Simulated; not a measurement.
# B2SbAs: short molecular dynamics of a 4-atom cell

How do the atoms of B2SbAs (ordering on zincblende) move when started on their sites? Runs: r2SCAN, 30 steps of 2 fs at constant energy, with velocities drawn for 100 K; r2SCAN, 20 steps of 2 fs at constant energy, with velocities drawn for 2200 K. The cell is a 1×1×1 supercell of the structure relaxed with r2SCAN.

All numbers below are computed with an electronic-structure code (DFT, plane waves, PAW, no spin polarisation).

### Step 1. Starting point

The cell holds 4 atoms (AsB2Sb): a = 6.164 Å, b = 6.164 Å, c = 6.164 Å, α = 33.52°, β = 33.52°, γ = 33.52°.

Coordinates:

```
As Sb B
1.0
     1.77745    1.02621    5.81207
    -1.77745    1.02621    5.81207
     0.00000   -2.05242    5.81207
As Sb B
1 1 2
Direct
  0.00133 0.00133 0.00133
  0.49926 0.49926 0.49926
  0.62999 0.62999 0.62999
  0.11942 0.11942 0.11942
```

### Step 2. Run 1: r2SCAN

The input, input.yaml:

```yaml
crystal:
  lattice:
    - [1.7774494865, 1.0262109395, 5.8120721428]
    - [-1.7774494865, 1.0262109395, 5.8120721428]
    - [0.0, -2.052421879, 5.8120721428]
  atoms:
    - { symbol: As, position: [0.0013274928, 0.0013274928, 0.0013274928] }
    - { symbol: Sb, position: [0.4992616358, 0.4992616358, 0.4992616358] }
    - { symbol: B, position: [0.6299940888, 0.6299940888, 0.6299940888] }
    - { symbol: B, position: [0.1194167825, 0.1194167825, 0.1194167825] }
kpoints:
  mp_grid: { grid: [4, 4, 4] }
hamiltonian:
  xc: r2scan
scf:
  occupations: { method: fermi_dirac, width: 0.02 }
md:
  ensemble: nve
  temperature: 100
  timestep: 2.0
  n_steps: 30
  initial_velocities: maxwell_boltzmann
  seed: 3850
```

The run is started by

```console
$ dft run input.yaml --threads 4 --pin off --max-ram 3686MiB --backend cpu --events-out ev --progress --plain --runs-dir out
```

What it wrote (excerpt; [...] marks lines left out):

```text
Warning: md: disabling space-group detection — thermal motion breaks the input geometry's symmetry, so no spatial operation reduces the k-mesh or symmetrises the density; time reversal is kept, so that k and −k are solved as one point where they differ and the mesh holds both, and exact [...]
Warning: RAYON_NUM_THREADS=4 ignored (pool sized by the plan → 4); use --threads N
[...]
Pseudopotentials: kind: paw
Pseudopotential: As, paw, valence charge 15, recommended cutoff 500 eV (meta_gga), As.paw
Pseudopotential: Sb, paw, valence charge 15, recommended cutoff 500 eV (meta_gga), Sb.paw
Pseudopotential: B, paw, valence charge 3, recommended cutoff 500 eV (meta_gga), B.paw
Functional definition: r2SCAN
[...]
Crystal: 4 atoms, lattice volume = 63.609 Å³
Basis set: ecut = 500 eV, 1665 PW (Γ), FFT grids on a1−a3, a2−a3, a3, exchange–correlation on 108×108×180 points (64 copies of the dense FFT grid, shifted against one another)
Bands: 22, of which v1, the nominal top of the filled ones, is band 18 counted from 1 (17 counted from 0)
Symmetry: 1 space group operations
k-points: 36 of 64 (time reversal used)
[...]
SCF iter   1: F=—  HF=-11675.885378 eV  |F-HF|=—  |Δ(HF+E_count)|=         —  Δρ=6.23e-3  dr2=3.15e-2  dr2_τ=1.81e-1  ethr=1.77e-3  ⟨swp⟩=6.0  Hψ=3892  notcnv=0
[...]
md step     0: t =     0.00 fs  T =   100.0 K  F+E_penalty+E_count = -11675.93039429 eV  E_kin = 0.038778 eV  conserved = -11675.89161629 eV  (8 SCF iters)
[...]
md step     7: t =    14.00 fs  T =     8.2 K  F+E_penalty+E_count = -11675.89429447 eV  E_kin = 0.003175 eV  conserved = -11675.89111933 eV  (3 SCF iters)
[...]
md step    14: t =    28.00 fs  T =    91.8 K  F+E_penalty+E_count = -11675.92718730 eV  E_kin = 0.035606 eV  conserved = -11675.89158154 eV  (3 SCF iters)
[...]
md step    21: t =    42.00 fs  T =    14.2 K  F+E_penalty+E_count = -11675.89667172 eV  E_kin = 0.005505 eV  conserved = -11675.89116676 eV  (2 SCF iters)
[...]
md step    28: t =    56.00 fs  T =    75.3 K  F+E_penalty+E_count = -11675.92069736 eV  E_kin = 0.029196 eV  conserved = -11675.89150121 eV  (2 SCF iters)
md step    29: t =    58.00 fs  T =    60.3 K  F+E_penalty+E_count = -11675.91478297 eV  E_kin = 0.023371 eV  conserved = -11675.89141208 eV  (3 SCF iters)
[...]
md step    30: t =    60.00 fs  T =    43.1 K  F+E_penalty+E_count = -11675.90803090 eV  E_kin = 0.016715 eV  conserved = -11675.89131552 eV  (6 SCF iters)
[...]
SCF iter   2: F=-11675.908031 eV  HF=-11675.908031 eV  |F-HF|=9.00e-10  |Δ(HF+E_count)|=   2.42e-9  Δρ=1.51e-6  dr2=6.24e-10  dr2_τ=1.83e-11  ethr=7.19e-12  ⟨swp⟩=4.0  Hψ=2507  notcnv=0
[...]
SCF converged after 2 iterations
Free energy (F): -11675.908031 eV
[...]
E sigma→0 (E₀):  -11675.908031 eV
Fermi energy:    11.420943 eV
[...]
--- Forces (eV/Å), atoms counted from 1 ---
  atom   1  As     0.09699348     0.03083662    -0.50979474
  atom   2  Sb     0.10022154    -0.27175614    -0.34924587
  atom   3  B     -0.04986351    -0.15173358     0.56186258
  atom   4  B     -0.14735464     0.39266462     0.29719416
[...]
--- MD trajectory: 30 steps, t = 0.0 → 60.0 fs ---
  final state: T = 43.1 K   F+E_penalty+E_count = -11675.90803090 eV   E_kin = 0.016715 eV
  conserved energy: peak-to-peak 4.970e-4 eV (1.242e-4 eV/atom) over 60.0 fs
```

Wall time 1.9 min (4 threads of Intel Xeon at 2.50GHz (Skylake/Cascade Lake), shared host); peak memory 0.56 GiB.

### Step 3. What the atoms did

The trajectory, every 2 steps (energies from step 0); msd is the mean square displacement from the start, the centre of mass held:

| time (fs) | T (K) | potential energy change (meV/atom) | total energy change (meV/atom) | msd B (Å²) | msd As (Å²) | msd Sb (Å²) |
| --- | --- | --- | --- | --- | --- | --- |
| 0.0 | 100 | 0.0 | 0.00 | 0.000 | 0.000 | 0.000 |
| 4.0 | 80 | 2.0 | 0.03 | 0.000 | 0.000 | 0.000 |
| 8.0 | 38 | 6.1 | 0.09 | 0.002 | 0.000 | 0.000 |
| 12.0 | 9 | 8.9 | 0.12 | 0.002 | 0.000 | 0.000 |
| 16.0 | 17 | 8.2 | 0.11 | 0.002 | 0.000 | 0.000 |
| 20.0 | 53 | 4.6 | 0.06 | 0.002 | 0.000 | 0.000 |
| 24.0 | 87 | 1.2 | 0.01 | 0.001 | 0.000 | 0.000 |
| 28.0 | 92 | 0.8 | 0.01 | 0.000 | 0.000 | 0.000 |
| 32.0 | 63 | 3.7 | 0.05 | 0.001 | 0.000 | 0.000 |
| 36.0 | 24 | 7.5 | 0.10 | 0.001 | 0.001 | 0.000 |
| 40.0 | 8 | 9.0 | 0.12 | 0.001 | 0.001 | 0.000 |
| 44.0 | 28 | 7.1 | 0.09 | 0.001 | 0.001 | 0.000 |
| 48.0 | 64 | 3.5 | 0.04 | 0.000 | 0.001 | 0.000 |
| 52.0 | 86 | 1.4 | 0.01 | 0.000 | 0.001 | 0.000 |
| 56.0 | 75 | 2.4 | 0.03 | 0.001 | 0.001 | 0.000 |
| 60.0 | 43 | 5.6 | 0.08 | 0.002 | 0.001 | 0.000 |

time (fs), T (K) and a bar:
```
      0.0        100 ##############################
      2.0         94 ############################
      6.0         59 #################
      8.0         38 ##########
     10.0         20 ####
     14.0          8 
     16.0         17 ###
     18.0         33 ########
     20.0         53 ###############
     24.0         87 ##########################
     26.0         94 ############################
     28.0         92 ###########################
     32.0         63 ##################
     34.0         42 ###########
     36.0         24 #####
     40.0          8 
     42.0         14 ##
     44.0         28 ######
     46.0         46 ############
     50.0         79 #######################
     52.0         86 #########################
     54.0         85 #########################
     58.0         60 #################
     60.0         43 ###########
```

### Step 4. Snapshots as a file

Positions (Å) and forces (eV/Å):

```xyz
4
Lattice="1.777 1.026 5.812 -1.777 1.026 5.812 0.000 -2.052 5.812" Properties=species:S:1:pos:R:3:forces:R:3 pbc="T T T" time_fs=8.0 T=38 dE=0.0245
As   -0.003    0.001    0.026    0.091    0.324   -0.412
Sb    0.001   -0.001    8.708    0.113   -0.338   -0.416
B     0.004    0.032   10.952   -0.079   -0.372    0.561
B     0.008   -0.027    2.067   -0.125    0.385    0.268
4
Lattice="1.777 1.026 5.812 -1.777 1.026 5.812 0.000 -2.052 5.812" Properties=species:S:1:pos:R:3:forces:R:3 pbc="T T T" time_fs=16.0 T=17 dE=0.0327
As   -0.005    0.004    0.025    0.118    0.417   -0.422
Sb    0.002   -0.003    8.709    0.113   -0.375   -0.461
B     0.004    0.045   10.950   -0.099   -0.486    0.598
B     0.009   -0.033    2.065   -0.132    0.444    0.285
4
Lattice="1.777 1.026 5.812 -1.777 1.026 5.812 0.000 -2.052 5.812" Properties=species:S:1:pos:R:3:forces:R:3 pbc="T T T" time_fs=22.0 T=73 dE=0.0108
As   -0.006    0.008    0.022    0.092    0.282   -0.135
Sb    0.003   -0.006    8.708    0.028   -0.180   -0.244
B     0.001    0.037   10.969   -0.072   -0.352    0.258
B     0.005   -0.022    2.075   -0.048    0.250    0.122
4
Lattice="1.777 1.026 5.812 -1.777 1.026 5.812 0.000 -2.052 5.812" Properties=species:S:1:pos:R:3:forces:R:3 pbc="T T T" time_fs=30.0 T=80 dE=0.0077
As   -0.006    0.016    0.018    0.005   -0.103    0.358
Sb    0.005   -0.011    8.706   -0.111    0.253    0.142
B    -0.007    0.010   11.006    0.017    0.053   -0.326
B    -0.002    0.003    2.092    0.089   -0.202   -0.174
4
Lattice="1.777 1.026 5.812 -1.777 1.026 5.812 0.000 -2.052 5.812" Properties=species:S:1:pos:R:3:forces:R:3 pbc="T T T" time_fs=38.0 T=12 dE=0.0346
As   -0.007    0.023    0.017   -0.081   -0.463    0.594
Sb    0.006   -0.015    8.704   -0.167    0.530    0.341
B    -0.014   -0.013   11.025    0.108    0.429   -0.621
B    -0.004    0.018    2.100    0.140   -0.495   -0.313
4
Lattice="1.777 1.026 5.812 -1.777 1.026 5.812 0.000 -2.052 5.812" Properties=species:S:1:pos:R:3:forces:R:3 pbc="T T T" time_fs=44.0 T=28 dE=0.0284
As   -0.008    0.026    0.019   -0.083   -0.544    0.465
Sb    0.006   -0.016    8.704   -0.127    0.438    0.268
B    -0.015   -0.016   11.018    0.117    0.496   -0.511
B    -0.001    0.011    2.094    0.093   -0.391   -0.222
4
Lattice="1.777 1.026 5.812 -1.777 1.026 5.812 0.000 -2.052 5.812" Properties=species:S:1:pos:R:3:forces:R:3 pbc="T T T" time_fs=52.0 T=86 dE=0.0055
As   -0.010    0.026    0.024    0.004   -0.348   -0.036
Sb    0.006   -0.015    8.705   -0.002    0.046   -0.052
B    -0.012    0.003   10.985    0.039    0.260    0.015
B     0.008   -0.014    2.078   -0.041    0.042    0.073
4
Lattice="1.777 1.026 5.812 -1.777 1.026 5.812 0.000 -2.052 5.812" Properties=species:S:1:pos:R:3:forces:R:3 pbc="T T T" time_fs=60.0 T=43 dE=0.0224
As   -0.011    0.024    0.029    0.097    0.031   -0.510
Sb    0.006   -0.015    8.706    0.100   -0.272   -0.349
B    -0.006    0.036   10.953   -0.050   -0.152    0.562
B     0.014   -0.038    2.066   -0.147    0.393    0.297
```

### Step 5. Run 2: r2SCAN

Changes to input.yaml since step 2:

```diff
@@ -15,9 +15,9 @@
 scf:
-  occupations: { method: fermi_dirac, width: 0.02 }
+  occupations: { method: fermi_dirac, width: 0.19 }
 md:
   ensemble: nve
-  temperature: 100
+  temperature: 2200
   timestep: 2.0
-  n_steps: 30
+  n_steps: 20
   initial_velocities: maxwell_boltzmann
-  seed: 3850
+  seed: 9300
```

The run is started by

```console
$ dft run input.yaml --threads 4 --pin off --max-ram 3686MiB --backend cpu --events-out ev --progress --plain --runs-dir out
```

What it wrote (excerpt; [...] marks lines left out):

```text
Warning: md: disabling space-group detection — thermal motion breaks the input geometry's symmetry, so no spatial operation reduces the k-mesh or symmetrises the density; time reversal is kept, so that k and −k are solved as one point where they differ and the mesh holds both, and exact [...]
Warning: RAYON_NUM_THREADS=4 ignored (pool sized by the plan → 4); use --threads N
[...]
band count auto-derived: 23 (N_el = 36.0; filled up to band 18; 22 by the electrons, moments and atoms)
[...]
Pseudopotentials: kind: paw
Pseudopotential: As, paw, valence charge 15, recommended cutoff 500 eV (meta_gga), As.paw
Pseudopotential: Sb, paw, valence charge 15, recommended cutoff 500 eV (meta_gga), Sb.paw
Pseudopotential: B, paw, valence charge 3, recommended cutoff 500 eV (meta_gga), B.paw
Functional definition: r2SCAN
[...]
Crystal: 4 atoms, lattice volume = 63.609 Å³
Basis set: ecut = 500 eV, 1665 PW (Γ), FFT grids on a1−a3, a2−a3, a3, exchange–correlation on 108×108×180 points (64 copies of the dense FFT grid, shifted against one another)
[...]
md step    19: t =    38.00 fs  T =   808.0 K  F+E_penalty+E_count = -11675.38848708 eV  E_kin = 0.313319 eV  conserved = -11675.07516801 eV  (5 SCF iters)
[...]
md step    20: t =    40.00 fs  T =   661.3 K  F+E_penalty+E_count = -11675.33099441 eV  E_kin = 0.256424 eV  conserved = -11675.07457083 eV  (8 SCF iters)
[...]
SCF iter   2: F=-11675.330994 eV  HF=-11675.330994 eV  |F-HF|=2.16e-10  |Δ(HF+E_count)|=  7.28e-11  Δρ=6.04e-7  dr2=6.81e-10  dr2_τ=2.65e-12  ethr=2.98e-12  ⟨swp⟩=3.1  Hψ=1928  notcnv=0
[...]
SCF converged after 2 iterations
Free energy (F): -11675.330994 eV
[...]
E sigma→0 (E₀):  -11675.306701 eV
Entropy (-TS):   -0.048586 eV (-12.146 meV/atom)
Fermi energy:    11.456705 eV
[...]
--- Forces (eV/Å), atoms counted from 1 ---
  atom   1  As    -0.73168819    -1.46516987    -0.28767665
  atom   2  Sb     1.86258476     1.45408958     1.24257616
  atom   3  B      0.96788261     1.60461988    -0.89958912
  atom   4  B     -2.09877930    -1.59353717    -0.05531848
[...]
--- MD trajectory: 20 steps, t = 0.0 → 40.0 fs ---
  final state: T = 661.3 K   F+E_penalty+E_count = -11675.33099441 eV   E_kin = 0.256424 eV
  conserved energy: peak-to-peak 1.157e-2 eV (2.893e-3 eV/atom) over 40.0 fs
```

Wall time 1.7 min (4 threads of Intel Xeon at 2.50GHz (Skylake/Cascade Lake), shared host); peak memory 0.55 GiB.

### Step 6. The trajectory

One step in 2; energies are changes from step 0; msd is the mean square displacement from the start, the centre of mass held:

| time (fs) | T (K) | potential energy change (meV/atom) | total energy change (meV/atom) | msd B (Å²) | msd As (Å²) | msd Sb (Å²) |
| --- | --- | --- | --- | --- | --- | --- |
| 0.0 | 2200 | 0.0 | 0.00 | 0.000 | 0.000 | 0.000 |
| 4.0 | 1742 | 44.8 | 0.43 | 0.010 | 0.000 | 0.000 |
| 8.0 | 754 | 142.2 | 2.10 | 0.032 | 0.001 | 0.000 |
| 12.0 | 213 | 195.6 | 2.89 | 0.046 | 0.001 | 0.000 |
| 16.0 | 554 | 161.3 | 1.72 | 0.043 | 0.002 | 0.000 |
| 20.0 | 1155 | 102.2 | 0.86 | 0.030 | 0.003 | 0.000 |
| 24.0 | 1438 | 74.9 | 1.03 | 0.021 | 0.003 | 0.000 |
| 28.0 | 1398 | 79.2 | 1.39 | 0.019 | 0.002 | 0.000 |
| 32.0 | 1210 | 97.4 | 1.50 | 0.025 | 0.002 | 0.001 |
| 36.0 | 955 | 122.1 | 1.47 | 0.035 | 0.002 | 0.001 |
| 40.0 | 661 | 150.8 | 1.66 | 0.044 | 0.001 | 0.001 |

time (fs), T (K) and a bar:
```
      0.0       2200 ##############################
      2.0       2080 ############################
      4.0       1742 #######################
      6.0       1259 ################
      8.0        754 ########
     10.0        371 ##
     12.0        213 
     14.0        297 #
     16.0        554 #####
     18.0        873 ##########
     20.0       1155 ##############
     22.0       1347 #################
     24.0       1438 ###################
     26.0       1447 ###################
     28.0       1398 ##################
     30.0       1315 #################
     32.0       1210 ###############
     34.0       1091 #############
     36.0        955 ###########
     38.0        808 #########
     40.0        661 #######
```

### Step 7. Frames from the trajectory

Positions (Å) and forces (eV/Å):

```xyz
4
Lattice="1.777 1.026 5.812 -1.777 1.026 5.812 0.000 -2.052 5.812" Properties=species:S:1:pos:R:3:forces:R:3 pbc="T T T" time_fs=4.0 T=1742 dE=0.1793
As   -0.009   -0.009    0.031    0.495    0.886   -0.140
Sb    0.008    0.004    8.701   -1.567   -0.950    0.264
B     0.056    0.075   10.953   -0.603   -0.976    0.492
B    -0.083   -0.056    2.107    1.675    1.041   -0.616
4
Lattice="1.777 1.026 5.812 -1.777 1.026 5.812 0.000 -2.052 5.812" Properties=species:S:1:pos:R:3:forces:R:3 pbc="T T T" time_fs=10.0 T=371 dE=0.7203
As   -0.020   -0.019    0.043    0.771    1.771   -0.190
Sb    0.015    0.007    8.695   -3.464   -2.057    0.859
B     0.122    0.158   10.920   -0.977   -1.951    0.769
B    -0.157   -0.107    2.124    3.671    2.237   -1.438
4
Lattice="1.777 1.026 5.812 -1.777 1.026 5.812 0.000 -2.052 5.812" Properties=species:S:1:pos:R:3:forces:R:3 pbc="T T T" time_fs=16.0 T=554 dE=0.6453
As   -0.028   -0.021    0.054    0.947    1.896   -0.543
Sb    0.014    0.005    8.692   -2.466   -1.527    0.496
B     0.158    0.181   10.910   -1.104   -2.055    0.770
B    -0.120   -0.091    2.099    2.623    1.686   -0.723
4
Lattice="1.777 1.026 5.812 -1.777 1.026 5.812 0.000 -2.052 5.812" Properties=species:S:1:pos:R:3:forces:R:3 pbc="T T T" time_fs=20.0 T=1155 dE=0.4086
As   -0.030   -0.017    0.059    1.155    1.591   -1.022
Sb    0.008    0.001    8.690   -0.829   -0.638    0.054
B     0.162    0.160   10.918   -1.232   -1.698    0.723
B    -0.046   -0.049    2.068    0.906    0.744    0.244
4
Lattice="1.777 1.026 5.812 -1.777 1.026 5.812 0.000 -2.052 5.812" Properties=species:S:1:pos:R:3:forces:R:3 pbc="T T T" time_fs=24.0 T=1438 dE=0.2995
As   -0.031   -0.011    0.063    1.352    1.040   -1.442
Sb    0.002   -0.004    8.689    0.564    0.141   -0.048
B     0.149    0.114   10.936   -1.362   -1.097    0.593
B     0.041    0.004    2.040   -0.555   -0.083    0.896
4
Lattice="1.777 1.026 5.812 -1.777 1.026 5.812 0.000 -2.052 5.812" Properties=species:S:1:pos:R:3:forces:R:3 pbc="T T T" time_fs=30.0 T=1315 dE=0.3492
As   -0.026    0.003    0.063    1.312    0.036   -1.475
Sb   -0.006   -0.011    8.687    1.695    0.910    0.409
B     0.093    0.020   10.977   -1.237   -0.024    0.175
B     0.154    0.079    2.022   -1.770   -0.922    0.891
4
Lattice="1.777 1.026 5.812 -1.777 1.026 5.812 0.000 -2.052 5.812" Properties=species:S:1:pos:R:3:forces:R:3 pbc="T T T" time_fs=36.0 T=955 dE=0.4885
As   -0.015    0.017    0.056    0.397   -0.897   -0.854
Sb   -0.009   -0.015    8.686    1.955    1.352    1.025
B    -0.001   -0.075   11.023   -0.221    0.991   -0.438
B     0.211    0.125    2.030   -2.130   -1.447    0.268
4
Lattice="1.777 1.026 5.812 -1.777 1.026 5.812 0.000 -2.052 5.812" Properties=species:S:1:pos:R:3:forces:R:3 pbc="T T T" time_fs=40.0 T=661 dE=0.6033
As   -0.007    0.024    0.050   -0.732   -1.465   -0.288
Sb   -0.008   -0.016    8.687    1.863    1.454    1.243
B    -0.070   -0.123   11.048    0.968    1.605   -0.900
B     0.212    0.131    2.043   -2.099   -1.594   -0.055
```

### Step 8. Outcome

```
                                    quantity                                     value
                               run 1: length                          30 steps of 2 fs
     run 1: temperature, first and last step                              100 and 43 K
             run 1: temperature, second half                 mean 51 K, from 8 to 86 K
        run 1: potential energy, second half    +5 meV/atom from this run's first step
   run 1: largest change of the total energy                             0.12 meV/atom
run 1: mean square displacement, second half            B 0.001, As 0.001, Sb 0.000 Å²
                               run 2: length                          20 steps of 2 fs
     run 2: temperature, first and last step                            2200 and 661 K
             run 2: temperature, second half           mean 1166 K, from 661 to 1447 K
        run 2: potential energy, second half  +102 meV/atom from this run's first step
   run 2: largest change of the total energy                             2.89 meV/atom
run 2: mean square displacement, second half            B 0.028, As 0.002, Sb 0.000 Å²
```

What this shows: Run 1: The temperature starts at 100 K and averages 51 K in the second half, where it ranges from 8 to 86 K. About half is expected from a start at a minimum: kinetic energy passes into potential energy until both shares match. The total energy strays from its start by at most 0.12 meV/atom, 2.4 % of the mean kinetic energy, fair for a step of 2 fs. No atom gets farther than 0.06 Å from its start, with the drift of the whole removed, against a typical distance of 2.1 Å between sites at the start. Run 2: The temperature starts at 2200 K and averages 1166 K in the second half, where it ranges from 661 to 1447 K; a mean near half the start is what vibrations about a minimum give, since they share energy equally between motion and strain. The total energy strays from its start by at most 2.89 meV/atom, 2.7 % of the mean kinetic energy, fair for a step of 2 fs. The farthest move is 0.26 Å, against a mean nearest distance of 2.1 Å at the start: no atom has changed site so far. Averages from a run of 60 fs with 4 atoms are rough.
